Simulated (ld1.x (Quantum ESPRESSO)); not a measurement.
**Fr: related potentials compared**

Aim: generate and test one potential in full, then change a few of its settings and see what happens to hardness, ghosts and transferability.

Program: ld1.x (Quantum ESPRESSO) 7.5. Reference atom: LDA (PZ), scalar-relativistic, spherical and spin-unpolarised. All values are calculated.

1 further run of the same task is left out (it didn't finish).

### 1 The design

The settings as typed:

```json
{"element": "francium (Fr, Z = 87)", "type": "norm-conserving Troullier–Martins (Kleinman–Bylander form)", "frozen core": "[Xe] 4f14 5d10", "valence charge": "9", "reference configuration": "6s2 6p6 6d0 7s0 7p0 (charge +1)", "partial waves": "6p (bound): rc 3.10 bohr; 6d (bound, empty): rc 3.84 bohr; 6s (bound): rc 2.70 bohr", "local potential": "the s channel", "core correction": "not asked for"}
```

An earlier all-electron run gives the scale for the radii.

All-electron outer shells of the reference configuration (LDA (PZ), scalar-relativistic, ld1.x):

```
shell  level (eV)  outermost node (bohr)  outermost maximum (bohr)
   5p     -148.94                   0.44                      0.79
   5d      -63.07                   0.47                      0.91
   6s      -34.05                   0.88                      1.58
   6p      -17.61                   1.01                      1.93
   7s       -6.00                   2.09                      4.04
   6d       -4.15                   1.28                      3.23
   7p       -3.26                   2.69                      5.46
```

### 2 The first potential

The input, Fr.in:

```
 &input
   title='Fr', zed=87., rel=1, dft='PZ', iswitch=3,
   config='[Rn] 6d0 7s0 7p0',
   nld=3, rlderiv=4.15, eminld=-5.0, emaxld=5.0, deld=0.02
 /
 &inputp
   pseudotype=2, tm=.true., lloc=0,
   nlcc=.false.,
   file_pseudopw='Fr.UPF', file_wfcaegen='ae.wfc', file_wfcncgen='nc.wfc', file_beta='beta', file_chi='chi'
 /
3
6P  2  1   6.00   0.00  3.10  3.10  0.0
6D  3  2   0.00   0.00  3.84  3.84  0.0
6S  1  0   2.00   0.00  2.70  2.70  0.0
 &test
   configts(1)='6s2 6p6 6d0 7s0 7p0'
 /
```

Command:

```console
$ ld1.x < Fr.in > Fr.out
```

The output, Fr.out (without the banner and most projector matrices):

```text
     Program LD1 v.7.5
     --------------------------- All-electron run ----------------------------

     Fr
     scalar relativistic calculation

     atomic number is 87.00
     dft =PZ   lsd =0 sic =0 latt =0  beta=0.20 tr2=1.0E-14
     Exchange-correlation= PZ
                           (   1   1   0   0   0   0   0)
     mesh =1287 r(mesh) = 100.39294 a.u. xmin = -7.00 dx = 0.01250
     1 Ry =  13.60569312 eV, c = 137.03599908

     n l     nl                  e(Ry)          e(Ha)          e(eV)
     1 0     1S 1( 2.00)     -7448.9794     -3724.4897   -101348.5275
     2 0     2S 1( 2.00)     -1363.1128      -681.5564    -18546.0940
     2 1     2P 1( 6.00)     -1152.2468      -576.1234    -15677.1169
     3 0     3S 1( 2.00)      -336.5113      -168.2557     -4578.4700
     3 1     3P 1( 6.00)      -277.1183      -138.5592     -3770.3868
     4 0     4S 1( 2.00)       -81.6524       -40.8262     -1110.9379
     4 1     4P 1( 6.00)       -62.2175       -31.1088      -846.5128
     3 2     3D 1(10.00)      -221.1793      -110.5896     -3009.2971
     5 0     5S 1( 2.00)       -16.7066        -8.3533      -227.3053
     5 1     5P 1( 6.00)       -10.9469        -5.4735      -148.9408
     4 2     4D 1(10.00)       -41.1991       -20.5995      -560.5422
     6 0     6S 1( 2.00)        -2.5025        -1.2512       -34.0478
     5 2     5D 1(10.00)        -4.6356        -2.3178       -63.0701
     4 3     4F 1(14.00)       -18.3661        -9.1831      -249.8840
     6 1     6P 1( 6.00)        -1.2944        -0.6472       -17.6109
     6 2     6D 1( 0.00)        -0.3047        -0.1523        -4.1451
     7 0     7S 1( 0.00)        -0.4410        -0.2205        -5.9995
     7 1     7P 1( 0.00)        -0.2399        -0.1199        -3.2637

     final scf error:  3.0E-15 reached in  26 iterations

     Etot =  -48491.898450 Ry,  -24245.949225 Ha, -659765.889264 eV

     Ekin =   55861.831097 Ry,   27930.915548 Ha,  760038.931190 eV
     Encl = -121838.190867 Ry,  -60919.095434 Ha,-1657693.035603 eV
     Eh   =   18315.154555 Ry,    9157.577278 Ha,  249190.372378 eV
     Exc  =    -830.693235 Ry,    -415.346617 Ha,  -11302.157229 eV

     normalization and overlap integrals

     s(1S/1S) =  1.000000  <r> =   0.0148  <r2> =    0.0003  r(max) =   0.0090
     s(2S/2S) =  1.000000  <r> =   0.0622  <r2> =    0.0046  r(max) =   0.0528
     s(2P/2P) =  1.000000  <r> =   0.0572  <r2> =    0.0040  r(max) =   0.0443
     s(3S/3S) =  1.000000  <r> =   0.1605  <r2> =    0.0295  r(max) =   0.1491
     s(3P/3P) =  1.000000  <r> =   0.1636  <r2> =    0.0311  r(max) =   0.1491
     s(4S/4S) =  1.000000  <r> =   0.3503  <r2> =    0.1384  r(max) =   0.3317
     s(4P/4P) =  1.000000  <r> =   0.3754  <r2> =    0.1600  r(max) =   0.3531
     s(3D/3D) =  1.000000  <r> =   0.1484  <r2> =    0.0258  r(max) =   0.1220
     s(5S/5S) =  1.000000  <r> =   0.7491  <r2> =    0.6276  r(max) =   0.7023
     s(5P/5P) =  1.000000  <r> =   0.8473  <r2> =    0.8069  r(max) =   0.7859
     s(4D/4D) =  1.000000  <r> =   0.3916  <r2> =    0.1766  r(max) =   0.3576
     s(6S/6S) =  1.000000  <r> =   1.7557  <r2> =    3.4563  r(max) =   1.5826
     s(5D/5D) =  1.000000  <r> =   1.0347  <r2> =    1.2228  r(max) =   0.9131
     s(4F/4F) =  1.000000  <r> =   0.3972  <r2> =    0.1864  r(max) =   0.3156
     s(6P/6P) =  1.000000  <r> =   2.2346  <r2> =    5.6510  r(max) =   1.9330
     s(6D/6D) =  1.000000  <r> =   4.0556  <r2> =   19.2181  r(max) =   3.2271
     s(7S/7S) =  1.000000  <r> =   4.5586  <r2> =   23.3061  r(max) =   4.0414
     s(7P/7P) =  1.000000  <r> =   6.3073  <r2> =   45.0380  r(max) =   5.4553

     ------------------------ End of All-electron run ------------------------

     --------------------- Generating NC pseudopotential ---------------------

      Generating local pot.: lloc=0, matching radius rcloc =   2.7000

      Wfc   6P  rcut= 3.108  Using Troullier-Martins method

      Wfc   6D  rcut= 3.797  Using Troullier-Martins method

     ------------------- End of pseudopotential generation -------------------

     [... the all-electron block is printed once more ...]


     Computing logarithmic derivative in   4.16977

       Warning: n=2, l=0 expected 1 nodes, found 0
       Setting wfc to zero for this iteration
       (This warning will only be printed once per wavefunction)

     Computing logarithmic derivative in   4.16977
     Computing the partial wave expansion
       no projector for channel:   0
     R is outside the sphere for l=    1 j= 0.00
     R is outside the sphere for l=    2 j= 0.00

     ---------------------- Testing the pseudopotential ----------------------

     Fr
     scalar relativistic calculation

     atomic number is 87.00   valence charge is  9.00
     dft =PZ   lsd =0 sic =0 latt =0  beta=0.20 tr2=1.0E-14
     mesh =1287 r(mesh) = 100.39294 xmin = -7.00 dx = 0.01250

     n l     nl             e AE (Ry)        e PS (Ry)    De AE-PS (Ry)
     1 0     6S   1( 2.00)       -2.50247       -2.50247       -0.00000
     2 1     6P   1( 6.00)       -1.29438       -1.29438        0.00000
     3 2     6D   1( 0.00)       -0.30466       -0.30466       -0.00000
     2 0     7S   1( 0.00)       -0.44096       -0.44096        0.00000
     3 1     7P   1( 0.00)       -0.23988       -0.24447        0.00459

     eps = 2.1E-15  iter = 11

     Etot =  -48491.898450 Ry,  -24245.949225 Ha, -659765.889264 eV
     Etotps =   -38.559583 Ry,     -19.279791 Ha,    -524.629849 eV

     Ekin =       8.337020 Ry,       4.168510 Ha,     113.430932 eV
     Encl =     -70.612197 Ry,     -35.306099 Ha,    -960.727885 eV
     Ehrt =      27.477570 Ry,      13.738785 Ha,     373.851386 eV
     Ecxc =      -5.529662 Ry,      -2.764831 Ha,     -75.234890 eV
     Epseu=       1.767687 Ry,       0.883844 Ha,      24.050609 eV

     ---------------------- End of pseudopotential test ----------------------
```

It took 2.9 s on 1 thread, shared host. This counts the later configuration tests of the new file too.

All-electron and pseudo partial waves u(r) = r·R(r), from the program's wave files:

| r (bohr) | 6p AE | 6p PS |
| --- | --- | --- |
| 0.192 | 0.0368 | 0.0168 |
| 0.384 | 0.1174 | 0.0657 |
| 0.576 | -0.3291 | 0.1425 |
| 0.768 | -0.3499 | 0.2408 |
| 0.960 | -0.0806 | 0.3518 |
| 1.152 | 0.2393 | 0.4654 |
| 1.344 | 0.4966 | 0.5708 |
| 1.536 | 0.6642 | 0.6575 |
| 1.728 | 0.7515 | 0.7171 |
| 1.920 | 0.7775 | 0.7450 |
| 2.112 | 0.7617 | 0.7411 |
| 2.304 | 0.7194 | 0.7098 |
| 2.496 | 0.6621 | 0.6590 |
| 2.688 | 0.5978 | 0.5972 |
| 2.880 | 0.5318 | 0.5318 |
| 3.072 | 0.4677 | 0.4677 |
| 3.264 | 0.4074 | 0.4074 |
| 3.456 | 0.3522 | 0.3522 |
| 3.648 | 0.3024 | 0.3024 |
| 3.840 | 0.2582 | 0.2582 |
| 4.032 | 0.2194 | 0.2194 |
| 4.224 | 0.1857 | 0.1857 |
| 4.416 | 0.1565 | 0.1565 |
| 4.608 | 0.1315 | 0.1315 |
| 4.800 | 0.1102 | 0.1102 |
| 4.992 | 0.0921 | 0.0921 |

### 3 Transferability test

The input, Fr.test.in:

```
 &input
   title='Fr', zed=87., rel=1, dft='PZ', iswitch=2,
   config='[Rn] 6d0 7s0 7p0'
 /
 &test
   file_pseudo='Fr.UPF', nconf=10,
   configts(1)='6s2 6p6 6d0 7s0 7p0',
   configts(2)='6s2 6p6 6d0 7s1 7p0',
   configts(3)='6s2 6p6 6d0 7s0.5 7p0',
   configts(4)='6s2 6p6 6d0 7s0 7p1',
   configts(5)='6s2 6p5 6d0 7s1 7p0',
   configts(6)='6s2 6p6 6d0.5 7s0.5 7p0',
   configts(7)='6s1 6p6 6d0 7s1 7p0',
   configts(8)='6s2 6p6 6d1 7s0 7p0',
   configts(9)='6s2 6p6 6d0 7s1 7p0', lsdts(9)=1,
   configts(10)='6s2 6p6 6d0 7s0.5 7p0', lsdts(10)=1
 /
```

Command:

```console
$ ld1.x < Fr.test.in > Fr.test.out
```

Fr.test.out, the pseudopotential blocks, each with the warnings that came before it:

```text
     Warning: n=2, l=0 expected 1 nodes, found 0
     ---------------------- Testing the pseudopotential ----------------------

     Fr
     scalar relativistic calculation

     atomic number is 87.00   valence charge is  9.00
     dft =PZ   lsd =0 sic =0 latt =0  beta=0.20 tr2=1.0E-14
     mesh =1287 r(mesh) = 100.39294 xmin = -7.00 dx = 0.01250

     n l     nl             e AE (Ry)        e PS (Ry)    De AE-PS (Ry)
     1 0     6S   1( 2.00)       -2.50247       -2.50247       -0.00000
     2 1     6P   1( 6.00)       -1.29438       -1.29438        0.00000
     3 2     6D   1( 0.00)       -0.30466       -0.30466       -0.00000
     2 0     7S   1( 0.00)       -0.44096       -0.44096        0.00000
     3 1     7P   1( 0.00)       -0.23988       -0.24447        0.00459

     eps = 2.7E-15  iter = 11

     Etot =  -48491.898450 Ry,  -24245.949225 Ha, -659765.889264 eV
     Etotps =   -38.559582 Ry,     -19.279791 Ha,    -524.629845 eV

     Ekin =       8.337020 Ry,       4.168510 Ha,     113.430935 eV
     Encl =     -70.612197 Ry,     -35.306098 Ha,    -960.727883 eV
     Ehrt =      27.477570 Ry,      13.738785 Ha,     373.851385 eV
     Ecxc =      -5.529662 Ry,      -2.764831 Ha,     -75.234890 eV
     Epseu=       1.767687 Ry,       0.883844 Ha,      24.050608 eV

     ---------------------- End of pseudopotential test ----------------------

     BEWARE! Errors in PS-KS equations
     Warning: n=2, l=1 expected 0 nodes, found 1
     ---------------------- Testing the pseudopotential ----------------------

     Fr
     [...]
     n l     nl             e AE (Ry)        e PS (Ry)    De AE-PS (Ry)
     1 0     6S   1( 2.00)       -2.10907       -2.50247        0.39340  !
     2 1     6P   1( 6.00)       -0.90706       -1.29438        0.38732  !
     3 2     6D   1( 0.00)       -0.02305       -0.02996        0.00691  !
     2 0     7S   1( 1.00)       -0.17172       -0.17172        0.00000
     3 1     7P   1( 0.00)       -0.04780       -0.05754        0.00974  !

     eps = 3.2E-15  iter = 25

     Etot =  -48492.206655 Ry,  -24246.103328 Ha, -659770.082607 eV
     Etotps =   -38.731302 Ry,     -19.365651 Ha,    -526.966205 eV
     dEtot_ae =      -0.308205 Ry
     dEtot_ps =      -0.171719 Ry,   Delta E=      -0.136486 Ry

     [...]
     ---------------------- End of pseudopotential test ----------------------

     BEWARE! Errors in PS-KS equations
     ---------------------- Testing the pseudopotential ----------------------

     Fr
     [...]
     n l     nl             e AE (Ry)        e PS (Ry)    De AE-PS (Ry)
     1 0     6S   1( 2.00)       -2.29480       -2.50247        0.20766  !
     2 1     6P   1( 6.00)       -1.09053       -1.29438        0.20385  !
     3 2     6D   1( 0.00)       -0.15743       -0.20466        0.04723  !
     2 0     7S   1( 0.50)       -0.30829       -0.30829        0.00000
     3 1     7P   1( 0.00)       -0.15144       -0.09888       -0.05256  !

     eps = 4.3E-15  iter = 21

     Etot =  -48492.087036 Ry,  -24246.043518 Ha, -659768.455109 eV
     Etotps =   -38.713729 Ry,     -19.356865 Ha,    -526.727123 eV
     dEtot_ae =      -0.188586 Ry
     dEtot_ps =      -0.154147 Ry,   Delta E=      -0.034439 Ry

     [...]
     ---------------------- End of pseudopotential test ----------------------

     ---------------------- Testing the pseudopotential ----------------------

     Fr
     [...]
     n l     nl             e AE (Ry)        e PS (Ry)    De AE-PS (Ry)
     1 0     6S   1( 2.00)       -2.21877       -2.21473       -0.00404
     2 1     6P   1( 6.00)       -1.01287       -1.00920       -0.00367
     3 2     6D   1( 0.00)       -0.08271       -0.08091       -0.00180
     2 0     7S   1( 0.00)       -0.22832       -0.22832        0.00000
     3 1     7P   1( 1.00)       -0.09558       -0.09592        0.00034

     eps = 4.1E-15  iter = 23

     Etot =  -48492.079417 Ry,  -24246.039708 Ha, -659768.351441 eV
     Etotps =   -38.742167 Ry,     -19.371083 Ha,    -527.114031 eV
     dEtot_ae =      -0.180967 Ry
     dEtot_ps =      -0.182584 Ry,   Delta E=       0.001618 Ry

     [...]
     ---------------------- End of pseudopotential test ----------------------

     BEWARE! Errors in PS-KS equations
     Warning: n=1, l=0 expected 0 nodes, found 1
     Warning: n=3, l=1 expected 1 nodes, found 2
     Warning: n=3, l=2 expected 0 nodes, found 2
     ---------------------- Testing the pseudopotential ----------------------

     Fr
     [...]
     n l     nl             e AE (Ry)        e PS (Ry)    De AE-PS (Ry)
     1 0     6S   1( 2.00)       -2.77572       -0.87682       -1.89890  !
     2 1     6P   1( 5.00)       -1.52658       -0.44332       -1.08327  !
     3 2     6D   1( 0.00)       -0.44730       -0.44730        0.00000
     2 0     7S   1( 1.00)       -0.56575       -0.01528       -0.55048  !
     3 1     7P   1( 0.00)       -0.34406       -0.34406        0.00000

     eps = 7.2E-15  iter = 21

     Etot =  -48490.997758 Ry,  -24245.498879 Ha, -659753.634717 eV
     Etotps =    -3.985497 Ry,      -1.992749 Ha,     -54.225450 eV
     dEtot_ae =       0.900693 Ry
     dEtot_ps =      34.574085 Ry,   Delta E=     -33.673393 Ry

     [...]
     ---------------------- End of pseudopotential test ----------------------

     BEWARE! Errors in PS-KS equations
     ---------------------- Testing the pseudopotential ----------------------

     Fr
     [...]
     n l     nl             e AE (Ry)        e PS (Ry)    De AE-PS (Ry)
     1 0     6S   1( 2.00)       -2.12901       -2.28769        0.15868  !
     2 1     6P   1( 6.00)       -0.92675       -1.08374        0.15700  !
     3 2     6D   1( 0.50)       -0.03745       -0.15385        0.11640  !
     2 0     7S   1( 0.50)       -0.18385       -0.18385        0.00000
     3 1     7P   1( 0.00)       -0.06207       -0.04565       -0.01642  !

     eps = 8.5E-15  iter = 37

     Etot =  -48492.133057 Ry,  -24246.066529 Ha, -659769.081256 eV
     Etotps =   -38.764891 Ry,     -19.382446 Ha,    -527.423212 eV
     dEtot_ae =      -0.234607 Ry
     dEtot_ps =      -0.205309 Ry,   Delta E=      -0.029298 Ry

     [...]
     ---------------------- End of pseudopotential test ----------------------

     BEWARE! Errors in PS-KS equations
     ---------------------- Testing the pseudopotential ----------------------

     Fr
     [...]
     n l     nl             e AE (Ry)        e PS (Ry)    De AE-PS (Ry)
     1 0     6S   1( 1.00)       -2.84552       -3.32074        0.47521  !
     2 1     6P   1( 6.00)       -1.57511       -2.03775        0.46264  !
     3 2     6D   1( 0.00)       -0.46192       -0.46192        0.00000
     2 0     7S   1( 1.00)       -0.57369       -0.02871       -0.54498  !
     3 1     7P   1( 0.00)       -0.34721       -0.30387       -0.04335  !

     eps = 3.8E-15  iter = 36

     Etot =  -48489.738104 Ry,  -24244.869052 Ha, -659736.496261 eV
     Etotps =   -35.681449 Ry,     -17.840724 Ha,    -485.470840 eV
     dEtot_ae =       2.160346 Ry
     dEtot_ps =       2.878134 Ry,   Delta E=      -0.717788 Ry

     [...]
     ---------------------- End of pseudopotential test ----------------------

     ---------------------- Testing the pseudopotential ----------------------

     Fr
     [...]
     n l     nl             e AE (Ry)        e PS (Ry)    De AE-PS (Ry)
     1 0     6S   1( 2.00)       -2.14598       -2.14719        0.00120
     2 1     6P   1( 6.00)       -0.94357       -0.94409        0.00052
     3 2     6D   1( 1.00)       -0.04811       -0.04812        0.00001
     2 0     7S   1( 0.00)       -0.19330       -0.19330        0.00000
     3 1     7P   1( 0.00)       -0.07192       -0.07312        0.00120

     eps = 4.0E-15  iter = 20

     Etot =  -48492.060233 Ry,  -24246.030117 Ha, -659768.090433 eV
     Etotps =   -38.721264 Ry,     -19.360632 Ha,    -526.829630 eV
     dEtot_ae =      -0.161783 Ry
     dEtot_ps =      -0.161681 Ry,   Delta E=      -0.000102 Ry

     [...]
     ---------------------- End of pseudopotential test ----------------------

     BEWARE! Errors in PS-KS equations
     ---------------------- Testing the pseudopotential ----------------------

     Fr
     [...]
     n l     nl             e AE (Ry)        e PS (Ry)    De AE-PS (Ry)
     1 0     6S   1( 1.00)       -2.10727       -2.50247        0.39520  !
     2 1     6P   1( 3.00)       -0.90714       -1.29438        0.38724  !
     3 2     6D   1( 0.00)       -0.03125       -0.04063        0.00938  !
     2 0     7S   1( 1.00)       -0.18325       -0.18325        0.00000
     3 1     7P   1( 0.00)       -0.05446       -0.05754        0.00308
     1 0     6S   2( 1.00)       -2.10526       -2.50247        0.39721  !
     2 1     6P   2( 3.00)       -0.90138       -1.29438        0.39300  !
     3 2     6D   2( 0.00)       -0.00522       -0.00678        0.00156
     2 0     7S   2( 0.00)       -0.14855       -0.14855        0.00000
     3 1     7P   2( 0.00)       -0.03054       -0.01699       -0.01355  !

     eps = 7.7E-15  iter = 20

     Etot =  -48492.214313 Ry,  -24246.107157 Ha, -659770.186803 eV
     Etotps =   -38.742837 Ry,     -19.371419 Ha,    -527.123157 eV
     dEtot_ae =      -0.315863 Ry
     dEtot_ps =      -0.183255 Ry,   Delta E=      -0.132608 Ry

     [...]
     ---------------------- End of pseudopotential test ----------------------

     BEWARE! Errors in PS-KS equations
     ---------------------- Testing the pseudopotential ----------------------

     Fr
     [...]
     n l     nl             e AE (Ry)        e PS (Ry)    De AE-PS (Ry)
     1 0     6S   1( 1.00)       -2.29478       -2.50247        0.20768  !
     2 1     6P   1( 3.00)       -1.09165       -1.29438        0.20273  !
     3 2     6D   1( 0.00)       -0.16431       -0.21361        0.04929  !
     2 0     7S   1( 0.50)       -0.31677       -0.31677        0.00000
     3 1     7P   1( 0.00)       -0.15744       -0.09888       -0.05856  !
     1 0     6S   2( 1.00)       -2.29352       -2.50247        0.20895  !
     2 1     6P   2( 3.00)       -1.08807       -1.29438        0.20631  !
     3 2     6D   2( 0.00)       -0.14641       -0.19033        0.04392  !
     2 0     7S   2( 0.00)       -0.29500       -0.29500        0.00000
     3 1     7P   2( 0.00)       -0.13976       -0.09888       -0.04088  !

     eps = 8.6E-15  iter = 17

     Etot =  -48492.089547 Ry,  -24246.044774 Ha, -659768.489273 eV
     Etotps =   -38.717967 Ry,     -19.358983 Ha,    -526.784773 eV
     dEtot_ae =      -0.191097 Ry
     dEtot_ps =      -0.158384 Ry,   Delta E=      -0.032713 Ry

     [...]
     ---------------------- End of pseudopotential test ----------------------
```

7 tests gave no usable energy difference (6s2 6p6 6d0 7s1 7p0; 6s2 6p6 6d0 7s0.5 7p0; 6s2 6p5 6d0 7s1 7p0; 6s2 6p6 6d0.5 7s0.5 7p0; others).

Energies count from the reference configuration 6s2 6p6 6d0 7s0 7p0; the error is all-electron less pseudo.

```csv
valence configuration,charge,ΔE all-electron (eV),error AE − PS (meV)
6s2 6p6 6d0 7s0 7p1,0,-2.462,+22
6s2 6p6 6d1 7s0 7p0,0,-2.201,-1.4
```

### 4 Does it scatter like the atom?

Taken from the files of the generation run. The phase is arctan(r·u′/u) with u = r·R, unwrapped, with energies in Ry. A pole is an energy at which the radial function vanishes at the test radius. The pseudo phase is shifted by a multiple of π to meet the all-electron one at the reference energy. Levels narrower than the energy grid can be missing from the poles. Where the grid stepped over a known ghost or core level, its pole and its step of π were put in at the level's energy. The last column is the largest difference on the grid between −1 and +1 Ry.

| channel | radius (bohr) | reference (Ry) | poles AE | poles PS | window around the reference with phases within 0.05 rad (Ry) | largest difference near zero (rad) |
| --- | --- | --- | --- | --- | --- | --- |
| s | 4.17 | -2.50 | -2.49, 0.63, 4.60 | -2.49, 0.20, 2.90 | below -0.9 | 0.490 |
| p | 4.17 | -1.29 | -1.22, 1.56 | -1.22, 1.29, 4.70 | below -0.2 | 0.291 |
| d | 4.17 | -0.30 | -4.64, 0.19, 3.14 | 0.19, 2.76 | -4.6 to 1.0 | 0.043 |

Phases (rad) along the scan:

```csv
E (Ry),s AE,s PS,d AE,d PS
-5.00,1.454,1.454,4.600,1.459
-4.48,1.445,1.445,1.452,1.452
-3.96,1.435,1.435,1.443,1.443
-3.44,1.421,1.421,1.433,1.433
-2.92,1.399,1.399,1.419,1.419
-2.40,-1.721,-1.722,1.400,1.400
-1.88,-1.789,-1.790,1.370,1.370
-1.36,-1.867,-1.874,1.317,1.317
-0.84,-2.108,-2.185,1.172,1.172
-0.32,-3.876,-4.297,-0.540,-0.540
0.20,-4.587,-4.712,-1.575,-1.578
0.72,-4.731,-4.877,-1.769,-1.782
1.24,-4.824,-5.361,-2.234,-2.453
1.76,-4.963,-7.503,-4.250,-4.399
2.28,-5.621,-7.757,-4.577,-4.629
2.80,-7.464,-7.841,-4.673,-4.717
3.32,-7.711,-7.901,-4.731,-4.790
3.84,-7.791,-7.973,-4.785,-4.913
4.36,-7.837,-8.155,-4.863,-5.797
4.88,-7.872,-10.080,-5.096,-7.595
```

(Part 1 of 2 ends here.)
